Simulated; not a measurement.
# Na3ZrB: a trial structure relaxed, part 3 of 4

Aim: relax Na3ZrB from this start, cubic perovskite type (Pm-3m, No. 221), and see where it ends.

DFT PBE, scalar-relativistic, plane waves, PAW. The steps go on from the part before.

**7. Rattled and relaxed without symmetry**

Atoms are moved at random (σ = 0.1 Å a coordinate) and the cell is strained at random by about 1.5 %.

File input.yaml:

```yaml
crystal:
  lattice:
    - [4.9072788417, -0.0644388, -0.058699482]
    - [-0.0644388, 5.0573183393, -0.0686839777]
    - [-0.058699482, -0.0686839777, 5.0732594415]
  atoms:
    - { symbol: Na, position: [-0.0021030603, 0.5072474707, 0.5064687528] }
    - { symbol: Na, position: [0.4811094588, -0.0047770508, 0.4906220094] }
    - { symbol: Na, position: [0.515381042, 0.5099020407, -0.0068511952] }
    - { symbol: Zr, position: [0.0102991465, 0.0103269218, 1.0244413332] }
    - { symbol: B, position: [0.495313413, 0.4773006176, 0.4853190999] }
basis:
  ecutwfc: 420
kpoints:
  mp_grid: { grid: [6, 6, 6] }
hamiltonian:
  xc: pbe
scf:
  occupations: { method: gaussian, width: 0.1 }
output:
  forces: true
  stress: true
  eigenvalues: true
relax:
  adjacent_minimum: "off"
  f_tol: 0.015
  max_steps: 120
  cell: { stress_tol: 0.15 }
```

Run with:

```bash
dft run input.yaml --threads 1 --pin off --max-ram 2560MiB --backend cpu --events-out ev --progress --plain --runs-dir out
```

The log of the run:

```text
Warning: RAYON_NUM_THREADS=1 ignored (pool sized by the plan → 1); use --threads N
[... 10 set-up lines as earlier in the session ...]
Crystal: 5 atoms, lattice volume = 125.844 Å³
Basis set: ecut = 420 eV, 2467 PW (Γ), exchange–correlation on 72×72×72 points (8 copies of the dense FFT grid, shifted against one another)
Bands: 26, of which v1, the nominal top of the filled ones, is band 21 counted from 1 (20 counted from 0)
Symmetry: 1 space group operations
Space group: P1 (ITA 1), of the structure as read, at distance tolerance 5.0e-5 Å
k-points: 112 of 216 (time reversal used)
[... 10 set-up lines as earlier in the session ...]
SCF iter   1: F=—  HF=-8792.223004 eV  |F-HF|=—  |Δ(HF+E_count)|=         —  Δρ=1.91e-3  dr2=5.44e-3  ethr=1.77e-3  ⟨swp⟩=5.2  Hψ=10290  notcnv=0
preconditioner: auto → Kerker (q_TF=auto, 2.272 Å⁻¹)  [metal: Δε(μ)=0.037 eV  Ē_g=2.568 eV  σ=0.100 eV  W_gap=0.20  n_scr=26 (ndim 8)  ℏωp=10.5 eV  f_vac=0.000  D(μ)=4.53/eV (n_scr^D=30)]
SCF iter   2: F=—  HF=-8792.223580 eV  |F-HF|=—  |Δ(HF+E_count)|=   5.77e-4  Δρ=1.08e-3  dr2=1.75e-3  ethr=1.30e-5  ⟨swp⟩=2.0  Hψ=5675  notcnv=0
SCF iter   3: F=—  HF=-8792.223751 eV  |F-HF|=—  |Δ(HF+E_count)|=   1.70e-4  Δρ=1.85e-4  dr2=8.43e-5  ethr=4.18e-6  ⟨swp⟩=2.0  Hψ=3480  notcnv=0
SCF iter   4: F=—  HF=-8792.223749 eV  |F-HF|=—  |Δ(HF+E_count)|=   1.49e-6  Δρ=6.62e-5  dr2=7.19e-6  ethr=2.01e-7  ⟨swp⟩=2.3  Hψ=4447  notcnv=0
SCF iter   5: F=—  HF=-8792.223748 eV  |F-HF|=—  |Δ(HF+E_count)|=   1.05e-6  Δρ=2.43e-5  dr2=7.65e-7  ethr=1.71e-8  ⟨swp⟩=2.0  Hψ=5110  notcnv=0
SCF iter   6: F=—  HF=-8792.223748 eV  |F-HF|=—  |Δ(HF+E_count)|=   7.44e-9  Δρ=8.19e-6  dr2=1.13e-7  ethr=2.38e-10  ⟨swp⟩=5.0  Hψ=12201  notcnv=0
SCF iter   7: F=-8792.223748 eV  HF=-8792.223748 eV  |F-HF|=5.66e-9  |Δ(HF+E_count)|=   6.56e-9  Δρ=2.68e-6  dr2=1.67e-8  ethr=2.38e-10  ⟨swp⟩=4.6  Hψ=9620  notcnv=0
SCF 1 converged in 7 iterations: F = -8792.223748 eV  dr2 = 1.67e-8
relax step   1: F+E_penalty+E_count = -8792.22374801 eV  Δ(F+E_penalty+E_count) = +0.000e0 eV  max|allowed force component| = 3.609e-1 eV/Å  Δτ_max = 0.0000 Å  P = -0.155 GPa  Ω = 125.844 Å³  (7 SCF iters, dr2 threshold 1.00e-7 eV, accepted)
[... from here on, the SCF cycles and remarks between the steps are left out ...]
relax step   2: F+E_penalty+E_count = -8792.33789360 eV  Δ(F+E_penalty+E_count) = -1.141e-1 eV  max|allowed force component| = 3.968e-1 eV/Å  Δτ_max = 0.1943 Å  P = -0.246 GPa  Ω = 124.254 Å³  energy of the carried Pulay correction = +1.717e-4 eV  (6 SCF iters, dr2 threshold 5.00e-7 eV, accepted)
relax step   3: F+E_penalty+E_count = -8792.54612117 eV  Δ(F+E_penalty+E_count) = -2.082e-1 eV  max|allowed force component| = 8.370e-1 eV/Å  Δτ_max = 0.1948 Å  P = -0.523 GPa  Ω = 121.998 Å³  energy of the carried Pulay correction = +4.192e-4 eV  (7 SCF iters, dr2 threshold 5.00e-7 eV, accepted)
relax step   4: F+E_penalty+E_count = -8792.96931457 eV  Δ(F+E_penalty+E_count) = -4.232e-1 eV  max|allowed force component| = 1.250e0 eV/Å  Δτ_max = 0.1945 Å  P = -0.820 GPa  Ω = 119.299 Å³  energy of the carried Pulay correction = +7.211e-4 eV  (7 SCF iters, dr2 threshold 5.00e-7 eV, accepted)
relax step   5: F+E_penalty+E_count = -8793.61215911 eV  Δ(F+E_penalty+E_count) = -6.428e-1 eV  max|allowed force component| = 1.352e0 eV/Å  Δτ_max = 0.1946 Å  P = -0.696 GPa  Ω = 116.995 Å³  energy of the carried Pulay correction = +9.843e-4 eV  (7 SCF iters, dr2 threshold 5.00e-7 eV, accepted)
relax step   6: F+E_penalty+E_count = -8794.23404651 eV  Δ(F+E_penalty+E_count) = -6.219e-1 eV  max|allowed force component| = 4.642e-1 eV/Å  Δτ_max = 0.1990 Å  P = +1.555 GPa  Ω = 115.506 Å³  energy of the carried Pulay correction = +1.157e-3 eV  (8 SCF iters, dr2 threshold 5.00e-7 eV, accepted)
relax step   7: F+E_penalty+E_count = -8794.37231836 eV  Δ(F+E_penalty+E_count) = -1.383e-1 eV  max|allowed force component| = 5.312e-1 eV/Å  Δτ_max = 0.1954 Å  P = +2.380 GPa  Ω = 117.718 Å³  energy of the carried Pulay correction = +9.012e-4 eV  (7 SCF iters, dr2 threshold 5.00e-7 eV, accepted)
relax step   8: F+E_penalty+E_count = -8794.50642232 eV  Δ(F+E_penalty+E_count) = -1.341e-1 eV  max|allowed force component| = 9.687e-1 eV/Å  Δτ_max = 0.1905 Å  P = +1.320 GPa  Ω = 121.403 Å³  energy of the carried Pulay correction = +4.851e-4 eV  (7 SCF iters, dr2 threshold 5.00e-7 eV, accepted)
relax step   9: F+E_penalty+E_count = -8794.72558646 eV  Δ(F+E_penalty+E_count) = -2.192e-1 eV  max|allowed force component| = 6.120e-1 eV/Å  Δτ_max = 0.1752 Å  P = -0.711 GPa  Ω = 126.200 Å³  energy of the carried Pulay correction = -3.807e-5 eV  (8 SCF iters, dr2 threshold 5.00e-7 eV, accepted)
relax step  10: F+E_penalty+E_count = -8795.10546595 eV  Δ(F+E_penalty+E_count) = -3.799e-1 eV  max|allowed force component| = 9.945e-1 eV/Å  Δτ_max = 0.1920 Å  P = -1.357 GPa  Ω = 127.667 Å³  energy of the carried Pulay correction = -1.942e-4 eV  (7 SCF iters, dr2 threshold 5.00e-7 eV, accepted)
relax step  11: F+E_penalty+E_count = -8795.45935066 eV  Δ(F+E_penalty+E_count) = -3.539e-1 eV  max|allowed force component| = 5.186e-1 eV/Å  Δτ_max = 0.1907 Å  P = -0.888 GPa  Ω = 127.586 Å³  energy of the carried Pulay correction = -1.856e-4 eV  (8 SCF iters, dr2 threshold 5.00e-7 eV, accepted)
relax step  12: F+E_penalty+E_count = -8795.63386389 eV  Δ(F+E_penalty+E_count) = -1.745e-1 eV  max|allowed force component| = 1.140e0 eV/Å  Δτ_max = 0.1130 Å  P = +1.057 GPa  Ω = 120.863 Å³  energy of the carried Pulay correction = +5.453e-4 eV  (7 SCF iters, dr2 threshold 5.00e-7 eV, accepted)
relax step  13: F+E_penalty+E_count = -8795.75808360 eV  Δ(F+E_penalty+E_count) = -1.242e-1 eV  max|allowed force component| = 4.353e-1 eV/Å  Δτ_max = 0.1958 Å  P = +0.878 GPa  Ω = 117.161 Å³  energy of the carried Pulay correction = +9.650e-4 eV  (7 SCF iters, dr2 threshold 5.00e-7 eV, accepted)
relax step  14: F+E_penalty+E_count = -8796.01877647 eV  Δ(F+E_penalty+E_count) = -2.607e-1 eV  max|allowed force component| = 3.614e-1 eV/Å  Δτ_max = 0.2000 Å  P = +0.660 GPa  Ω = 120.221 Å³  energy of the carried Pulay correction = +6.172e-4 eV  (7 SCF iters, dr2 threshold 5.00e-7 eV, accepted)
relax step  15: F+E_penalty+E_count = -8796.18159991 eV  Δ(F+E_penalty+E_count) = -1.628e-1 eV  max|allowed force component| = 1.659e-1 eV/Å  Δτ_max = 0.1951 Å  P = +0.303 GPa  Ω = 124.432 Å³  energy of the carried Pulay correction = +1.524e-4 eV  (7 SCF iters, dr2 threshold 5.00e-7 eV, accepted)
relax step  16: F+E_penalty+E_count = -8796.26119523 eV  Δ(F+E_penalty+E_count) = -7.960e-2 eV  max|allowed force component| = 1.641e-1 eV/Å  Δτ_max = 0.1337 Å  P = +0.165 GPa  Ω = 127.645 Å³  energy of the carried Pulay correction = -1.918e-4 eV  (7 SCF iters, dr2 threshold 5.00e-7 eV, accepted)
relax step  17: F+E_penalty+E_count = -8796.31453531 eV  Δ(F+E_penalty+E_count) = -5.334e-2 eV  max|allowed force component| = 1.015e-1 eV/Å  Δτ_max = 0.1763 Å  P = -0.005 GPa  Ω = 130.703 Å³  energy of the carried Pulay correction = -5.115e-4 eV  (8 SCF iters, dr2 threshold 5.00e-7 eV, accepted)
relax step  18: F+E_penalty+E_count = -8796.32196367 eV  Δ(F+E_penalty+E_count) = -7.428e-3 eV  max|allowed force component| = 1.598e-1 eV/Å  Δτ_max = 0.2000 Å  P = -0.234 GPa  Ω = 130.937 Å³  energy of the carried Pulay correction = -5.356e-4 eV  (8 SCF iters, dr2 threshold 5.00e-7 eV, accepted)
relax step  19: F+E_penalty+E_count = -8796.32229028 eV  Δ(F+E_penalty+E_count) = -3.266e-4 eV  max|allowed force component| = 1.603e-1 eV/Å  Δτ_max = 0.0963 Å  P = -0.043 GPa  Ω = 131.401 Å³  energy of the carried Pulay correction = -5.833e-4 eV  (7 SCF iters, dr2 threshold 5.00e-7 eV, accepted)
relax step  20: F+E_penalty+E_count = -8796.33461136 eV  Δ(F+E_penalty+E_count) = -1.232e-2 eV  max|allowed force component| = 1.916e-2 eV/Å  Δτ_max = 0.0441 Å  P = +0.032 GPa  Ω = 130.024 Å³  energy of the carried Pulay correction = -4.412e-4 eV  (7 SCF iters, dr2 threshold 5.00e-7 eV, accepted)
relax step  21: F+E_penalty+E_count = -8796.33489951 eV  Δ(F+E_penalty+E_count) = -2.882e-4 eV  max|allowed force component| = 7.636e-3 eV/Å  Δτ_max = 0.0108 Å  P = -0.030 GPa  Ω = 130.461 Å³  energy of the carried Pulay correction = -4.865e-4 eV  (7 SCF iters, dr2 threshold 2.30e-8 eV, accepted)
relax step  22: F+E_penalty+E_count = -8796.37189564 eV  Δ(F+E_penalty+E_count) = -3.700e-2 eV  max|allowed force component| = 7.327e-3 eV/Å  Δτ_max = 0.0000 Å  P = +0.389 GPa  Ω = 130.461 Å³  stress off target by 8.98e-1 GPa  SCF on the basis re-selected at this cell (its energy is not comparable with the rows above)  (9 SCF iters)
relax step  23: F+E_penalty+E_count = -8796.38188547 eV  Δ(F+E_penalty+E_count) = -9.990e-3 eV  max|allowed force component| = 8.516e-2 eV/Å  Δτ_max = 0.0418 Å  P = +0.231 GPa  Ω = 133.007 Å³  energy of the carried Pulay correction = -3.542e-4 eV  (7 SCF iters, dr2 threshold 5.00e-7 eV, accepted)
relax step  24: F+E_penalty+E_count = -8796.38963259 eV  Δ(F+E_penalty+E_count) = -7.747e-3 eV  max|allowed force component| = 5.165e-2 eV/Å  Δτ_max = 0.0434 Å  P = +0.023 GPa  Ω = 135.263 Å³  energy of the carried Pulay correction = -7.282e-4 eV  (7 SCF iters, dr2 threshold 5.00e-7 eV, accepted)
relax step  25: F+E_penalty+E_count = -8796.39159159 eV  Δ(F+E_penalty+E_count) = -1.959e-3 eV  max|allowed force component| = 1.872e-2 eV/Å  Δτ_max = 0.0295 Å  P = -0.047 GPa  Ω = 136.275 Å³  energy of the carried Pulay correction = -9.113e-4 eV  (6 SCF iters, dr2 threshold 1.67e-7 eV, accepted)
relax step  26: F+E_penalty+E_count = -8796.39470550 eV  Δ(F+E_penalty+E_count) = -3.114e-3 eV  max|allowed force component| = 2.951e-2 eV/Å  Δτ_max = 0.0517 Å  P = -0.026 GPa  Ω = 134.683 Å³  energy of the carried Pulay correction = -6.442e-4 eV  (7 SCF iters, dr2 threshold 6.71e-8 eV, accepted)
relax step  27: F+E_penalty+E_count = -8796.40011280 eV  Δ(F+E_penalty+E_count) = -5.407e-3 eV  max|allowed force component| = 5.040e-2 eV/Å  Δτ_max = 0.0844 Å  P = +0.129 GPa  Ω = 132.500 Å³  energy of the carried Pulay correction = -3.306e-4 eV  (8 SCF iters, dr2 threshold 5.44e-8 eV, accepted)
relax step  28: F+E_penalty+E_count = -8796.40831874 eV  Δ(F+E_penalty+E_count) = -8.206e-3 eV  max|allowed force component| = 9.278e-2 eV/Å  Δτ_max = 0.0907 Å  P = +0.166 GPa  Ω = 133.154 Å³  energy of the carried Pulay correction = -4.486e-4 eV  (8 SCF iters, dr2 threshold 1.59e-7 eV, accepted)
relax step  29: F+E_penalty+E_count = -8796.41520492 eV  Δ(F+E_penalty+E_count) = -6.886e-3 eV  max|allowed force component| = 1.220e-1 eV/Å  Δτ_max = 0.1826 Å  P = -0.124 GPa  Ω = 134.606 Å³  energy of the carried Pulay correction = -7.031e-4 eV  (8 SCF iters, dr2 threshold 5.00e-7 eV, accepted)
relax step  30: F+E_penalty+E_count = -8796.40897211 eV  Δ(F+E_penalty+E_count) = +6.233e-3 eV  max|allowed force component| = 1.962e-1 eV/Å  Δτ_max = 0.0958 Å  P = -0.378 GPa  Ω = 138.092 Å³  energy of the carried Pulay correction = -1.329e-3 eV  (7 SCF iters, dr2 threshold 5.00e-7 eV, rejected (line search))
relax step  31: F+E_penalty+E_count = -8796.42691453 eV  Δ(F+E_penalty+E_count) = -1.171e-2 eV  max|allowed force component| = 3.629e-2 eV/Å  Δτ_max = 0.0535 Å  P = +0.014 GPa  Ω = 134.989 Å³  energy of the carried Pulay correction = -7.732e-4 eV  (10 SCF iters, accepted)
relax step  32: F+E_penalty+E_count = -8796.42890269 eV  Δ(F+E_penalty+E_count) = -1.988e-3 eV  max|allowed force component| = 9.420e-3 eV/Å  Δτ_max = 0.0316 Å  P = +0.027 GPa  Ω = 135.846 Å³  energy of the carried Pulay correction = -9.306e-4 eV  (7 SCF iters, dr2 threshold 8.23e-8 eV, accepted)
relax step  33: F+E_penalty+E_count = -8796.42028226 eV  Δ(F+E_penalty+E_count) = +8.620e-3 eV  max|allowed force component| = 2.332e-1 eV/Å  Δτ_max = 0.0977 Å  P = -0.348 GPa  Ω = 136.864 Å³  energy of the carried Pulay correction = -1.141e-3 eV  (11 SCF iters, rejected (line search))
relax step  34: F+E_penalty+E_count = -8796.42861967 eV  Δ(F+E_penalty+E_count) = +2.830e-4 eV  max|allowed force component| = 4.896e-2 eV/Å  Δτ_max = 0.0314 Å  P = +0.017 GPa  Ω = 136.374 Å³  energy of the carried Pulay correction = -1.034e-3 eV  (11 SCF iters, rejected (line search))
relax step  35: F+E_penalty+E_count = -8796.42919420 eV  Δ(F+E_penalty+E_count) = -2.915e-4 eV  max|allowed force component| = 2.160e-2 eV/Å  Δτ_max = 0.0154 Å  P = +0.022 GPa  Ω = 136.086 Å³  energy of the carried Pulay correction = -9.779e-4 eV  (9 SCF iters, accepted)
relax step  36: F+E_penalty+E_count = -8796.42920652 eV  Δ(F+E_penalty+E_count) = -1.232e-5 eV  max|allowed force component| = 3.035e-2 eV/Å  Δτ_max = 0.0450 Å  P = -0.064 GPa  Ω = 136.481 Å³  energy of the carried Pulay correction = -1.063e-3 eV  (8 SCF iters, dr2 threshold 2.92e-8 eV, accepted)
relax step  37: F+E_penalty+E_count = -8796.42882383 eV  Δ(F+E_penalty+E_count) = +3.827e-4 eV  max|allowed force component| = 2.903e-2 eV/Å  Δτ_max = 0.0312 Å  P = -0.028 GPa  Ω = 136.369 Å³  energy of the carried Pulay correction = -1.041e-3 eV  (7 SCF iters, dr2 threshold 5.76e-8 eV, rejected (line search))
relax step  38: F+E_penalty+E_count = -8796.42969981 eV  Δ(F+E_penalty+E_count) = -4.933e-4 eV  max|allowed force component| = 1.559e-3 eV/Å  Δτ_max = 0.0121 Å  P = +0.017 GPa  Ω = 136.273 Å³  energy of the carried Pulay correction = -1.023e-3 eV  (9 SCF iters, accepted)
relax step  39: F+E_penalty+E_count = -8796.45106977 eV  Δ(F+E_penalty+E_count) = -2.137e-2 eV  max|allowed force component| = 3.117e-3 eV/Å  Δτ_max = 0.0000 Å  P = +0.240 GPa  Ω = 136.273 Å³  stress off target by 6.41e-1 GPa  SCF on the basis re-selected at this cell (its energy is not comparable with the rows above)  (8 SCF iters)
relax step  40: F+E_penalty+E_count = -8796.45557180 eV  Δ(F+E_penalty+E_count) = -4.502e-3 eV  max|allowed force component| = 5.604e-3 eV/Å  Δτ_max = 0.0134 Å  P = +0.174 GPa  Ω = 136.917 Å³  energy of the carried Pulay correction = -8.763e-5 eV  (6 SCF iters, dr2 threshold 5.00e-7 eV, accepted)
relax step  41: F+E_penalty+E_count = -8796.46068742 eV  Δ(F+E_penalty+E_count) = -5.116e-3 eV  max|allowed force component| = 1.436e-2 eV/Å  Δτ_max = 0.0163 Å  P = +0.090 GPa  Ω = 137.765 Å³  energy of the carried Pulay correction = -2.094e-4 eV  (6 SCF iters, dr2 threshold 5.00e-7 eV, accepted)
relax step  42: F+E_penalty+E_count = -8796.46461254 eV  Δ(F+E_penalty+E_count) = -3.925e-3 eV  max|allowed force component| = 1.720e-2 eV/Å  Δτ_max = 0.0300 Å  P = +0.018 GPa  Ω = 138.896 Å³  energy of the carried Pulay correction = -3.833e-4 eV  (7 SCF iters, dr2 threshold 2.85e-7 eV, accepted)
relax step  43: F+E_penalty+E_count = -8796.46467616 eV  Δ(F+E_penalty+E_count) = -6.362e-5 eV  max|allowed force component| = 1.794e-2 eV/Å  Δτ_max = 0.0150 Å  P = -0.024 GPa  Ω = 139.369 Å³  energy of the carried Pulay correction = -4.577e-4 eV  (7 SCF iters, dr2 threshold 1.85e-8 eV, accepted)
relax step  44: F+E_penalty+E_count = -8796.46488404 eV  Δ(F+E_penalty+E_count) = -2.079e-4 eV  max|allowed force component| = 5.827e-4 eV/Å  Δτ_max = 0.0076 Å  P = -0.002 GPa  Ω = 139.231 Å³  energy of the carried Pulay correction = -4.372e-4 eV  (6 SCF iters, dr2 threshold 2.01e-8 eV, accepted)
relax step  45: F+E_penalty+E_count = -8796.46556407 eV  Δ(F+E_penalty+E_count) = -6.800e-4 eV  max|allowed force component| = 5.880e-4 eV/Å  Δτ_max = 0.0000 Å  P = -0.001 GPa  Ω = 139.231 Å³  stress off target by 7.98e-3 GPa  SCF on the basis re-selected at this cell (its energy is not comparable with the rows above)  (7 SCF iters)
basis re-selected at this cell: Δ(F+E_penalty+E_count) = -6.800e-4 eV, ΔP = +0.001 GPa vs the last step (what re-selecting the basis moved, of the pressure what is left beyond the Pulay correction that the steps carried, after the strain that the cell walked since its last selection, with what the two solves' SCF thresholds leave and, on support functions, any second-order correction that the steps lacked; it is no measure of the basis error at this ecutwfc). The dense FFT grid was sized anew with the basis: this SCF ran on 24×45×45 points, the steps before it on 25×45×45, so part of this shift can come from that change (see relax.cell in the input reference). This SCF's stress stands 7.98e-3 GPa from its target on what of the cell is left free (relax.cell.stress_tol is 1.50e-1 GPa) and its largest allowed force component is 5.88e-4 eV/Å (relax.f_tol is 1.50e-2 eV/Å): within both
SCF converged after 7 iterations
Free energy (F): -8796.465564 eV
Harris-Foulkes:  -8796.465564 eV  (|F-HF|=7.64e-11)
Internal energy: -8796.443287 eV  (E = F + TS)
E sigma→0 (E₀):  -8796.454425 eV
Entropy (-TS):   -0.022277 eV (-4.455 meV/atom)
Fermi energy:    3.911733 eV
--- Per-component energies (eV) ---
  E_band       = -865.140765
  E_kinetic    = 736.455588
  E_local      = -5207.642509  (includes V_loc(G=0)·N_el)
  E_nonlocal   = 440.528038
  E_hartree    = 1870.941208
  E_xc         = -306.386905
  E_vxc        = -373.555248  (∫ρ·V_xc dr)
  E_paw        = -3822.297639  (= ΣΔE_a)
  E_vpaw       = -202.809133  (= ΣTr[D̂ρ^β])
  E_aug_tail   = -0.000065  (compensation charges beyond the density's cutoff)
  E_ewald      = -2508.041004
  E_smearing   = -0.022277  (= −TS)
  E_closure    = 0.000000  (closes the sum)
  Σ components = -8796.465564   (vs F -8796.465564, Δ=0.00e0)
--- Forces (eV/Å), atoms counted from 1 ---
  atom   1  Na     0.00013912     0.00010441     0.00021288
  atom   2  Na     0.00029550    -0.00005794    -0.00049834
  atom   3  Na     0.00039605    -0.00058809     0.00026297
  atom   4  Zr    -0.00040814     0.00012151    -0.00049023
  atom   5  B     -0.00042255     0.00041967     0.00051394
  max |Σ_I F_I| component: 1.22e-6 eV/Å
--- Stress (GPa, compression-positive) ---
       -0.006484      -0.001034       0.000756
       -0.001034       0.003437      -0.006185
        0.000756      -0.006185      -0.000766
  P = ⅓ Tr σ = -0.0013 GPa (-0.013 kbar)
--- Band table (eV; the first three rows and the last of 112) ---
  k-point 0: bands = ["-48.4520", "-48.4507", "-48.3525", "-44.8516", "-23.1181", "-22.9203", "-22.6581", "-20.4191", "-20.3903", "-20.3820", "-20.3791", "-20.3376", "-20.3277", "-20.3045", "-20.2677", "-20.2350", "-2.1415", "1.5751", "2.1630", "2.5777", "3.5151", "4.1619", "4.3286", "4.9733", "6.0651", "6.2244"]
[... 3 lines left out ...]
--- Relaxed structure (42 steps of the walk, 38 accepted, 3 SCFs on fresh bases) ---
  F+E_penalty+E_count = -8796.46556407 eV   max|allowed force component| = 5.880e-4 eV/Å   (the final SCF, on the basis selected at the relaxed cell)
  cell:  # Å, volume = 139.2310 Å³
    - [3.574246238027662, -0.007593175025534835, -0.006573237632786971]
    - [0.013047333288811509, 6.385068780768326, -1.3483850142868277]
    - [0.009186668983264298, -1.352651766061856, 6.386383717670411]
  atoms:
    - { symbol: Na, position: [-0.00016239856576877516, 0.5452128210230021, 0.5451399929887258] }
    - { symbol: Na, position: [0.49996588517789, 0.07206204067200658, 0.5572674147565679] }
    - { symbol: Na, position: [0.49988292494262715, 0.5572274615137334, 0.07199982637729078] }
    - { symbol: Zr, position: [0.00021194971483246223, 0.0729634821407964, 1.0730174057568995] }
    - { symbol: B, position: [0.5001016387304188, 0.25253419465046145, 0.25257536022051624] }
```

It took 12 min on 1 thread of Intel Xeon 6975P-C (Granite Rapids), shared host; peak memory 0.64 GiB.

Step by step:

| step | E - E(step 1) (eV/cell) | largest force component (eV/Å) | pressure (GPa) | volume (Å³) |
| --- | --- | --- | --- | --- |
| 1 | 0.0000 | 0.3609 | -0.15 | 125.84 |
| 2 | -0.1141 | 0.3968 | -0.25 | 124.25 |
| 3 | -0.3224 | 0.8370 | -0.52 | 122.00 |
| 4 | -0.7456 | 1.2498 | -0.82 | 119.30 |
| 5 | -1.3884 | 1.3518 | -0.70 | 116.99 |
| 6 | -2.0103 | 0.4642 | 1.55 | 115.51 |
| 7 | -2.1486 | 0.5312 | 2.38 | 117.72 |
| 8 | -2.2827 | 0.9687 | 1.32 | 121.40 |
| 9 | -2.5018 | 0.6120 | -0.71 | 126.20 |
| 10 | -2.8817 | 0.9945 | -1.36 | 127.67 |
| 11 | -3.2356 | 0.5186 | -0.89 | 127.59 |
| 12 | -3.4101 | 1.1404 | 1.06 | 120.86 |
| 13 | -3.5343 | 0.4353 | 0.88 | 117.16 |
| 14 | -3.7950 | 0.3614 | 0.66 | 120.22 |
| 15 | -3.9579 | 0.1659 | 0.30 | 124.43 |
| 16 | -4.0374 | 0.1641 | 0.17 | 127.64 |
| 17 | -4.0908 | 0.1015 | 0.00 | 130.70 |
| 18 | -4.0982 | 0.1598 | -0.23 | 130.94 |
| 19 | -4.0985 | 0.1603 | -0.04 | 131.40 |
| 20 | -4.1109 | 0.0192 | 0.03 | 130.02 |
| 21 | -4.1112 | 0.0076 | -0.03 | 130.46 |
| 22 | -4.1481 | 0.0073 | 0.39 | 130.46 |
| 23 | -4.1581 | 0.0852 | 0.23 | 133.01 |
| 24 | -4.1659 | 0.0517 | 0.02 | 135.26 |
| 25 | -4.1678 | 0.0187 | -0.05 | 136.28 |
| 26 | -4.1710 | 0.0295 | -0.03 | 134.68 |
| 27 | -4.1764 | 0.0504 | 0.13 | 132.50 |
| 28 | -4.1846 | 0.0928 | 0.17 | 133.15 |
| 29 | -4.1915 | 0.1220 | -0.12 | 134.61 |
| 30 | -4.1852 | 0.1962 | -0.38 | 138.09 |
| 31 | -4.2032 | 0.0363 | 0.01 | 134.99 |
| 32 | -4.2052 | 0.0094 | 0.03 | 135.85 |
| 33 | -4.1965 | 0.2332 | -0.35 | 136.86 |
| 34 | -4.2049 | 0.0490 | 0.02 | 136.37 |
| 35 | -4.2054 | 0.0216 | 0.02 | 136.09 |
| 36 | -4.2055 | 0.0304 | -0.06 | 136.48 |
| 37 | -4.2051 | 0.0290 | -0.03 | 136.37 |
| 38 | -4.2060 | 0.0016 | 0.02 | 136.27 |
| 39 | -4.2273 | 0.0031 | 0.24 | 136.27 |
| 40 | -4.2318 | 0.0056 | 0.17 | 136.92 |
| 41 | -4.2369 | 0.0144 | 0.09 | 137.77 |
| 42 | -4.2409 | 0.0172 | 0.02 | 138.90 |
| 43 | -4.2409 | 0.0179 | -0.02 | 139.37 |
| 44 | -4.2411 | 0.0006 | 0.00 | 139.23 |
| 45 | -4.2418 | 0.0006 | 0.00 | 139.23 |

Step 1 is the start. Steps 22, 39, 45 each repeat the geometry before them on a plane-wave basis chosen anew, so the energy can jump there without any move. Steps 30, 33, 34, 37 were tried and not accepted.

|  | before | after | change |
| --- | --- | --- | --- |
| a (Å) | 4.908 | 3.574 | -27.2 % |
| b (Å) | 5.058 | 6.526 | +29.0 % |
| c (Å) | 5.074 | 6.528 | +28.7 % |
| α (°) | 91.55 | 113.88 | +24.4 % |
| β (°) | 91.34 | 90.00 | -1.5 % |
| γ (°) | 91.47 | 89.98 | -1.6 % |
| volume (Å³/atom) | 25.17 | 27.85 | +10.6 % |
| shortest distance (Å) | 2.439 | 2.197 | -9.9 % |
| space group (0.01 Å) | P1 | Amm2 | changed |

Against the unmoved cell on the same mesh the energy changed by -841.8 meV/atom and the volume by +11.7 %; the space group found is Amm2 at a tolerance of 0.1 Å. It fell into a lower structure: the start was a saddle or a shallow minimum. That structure is relaxed properly next.

(Continued in part 4 of 4.)
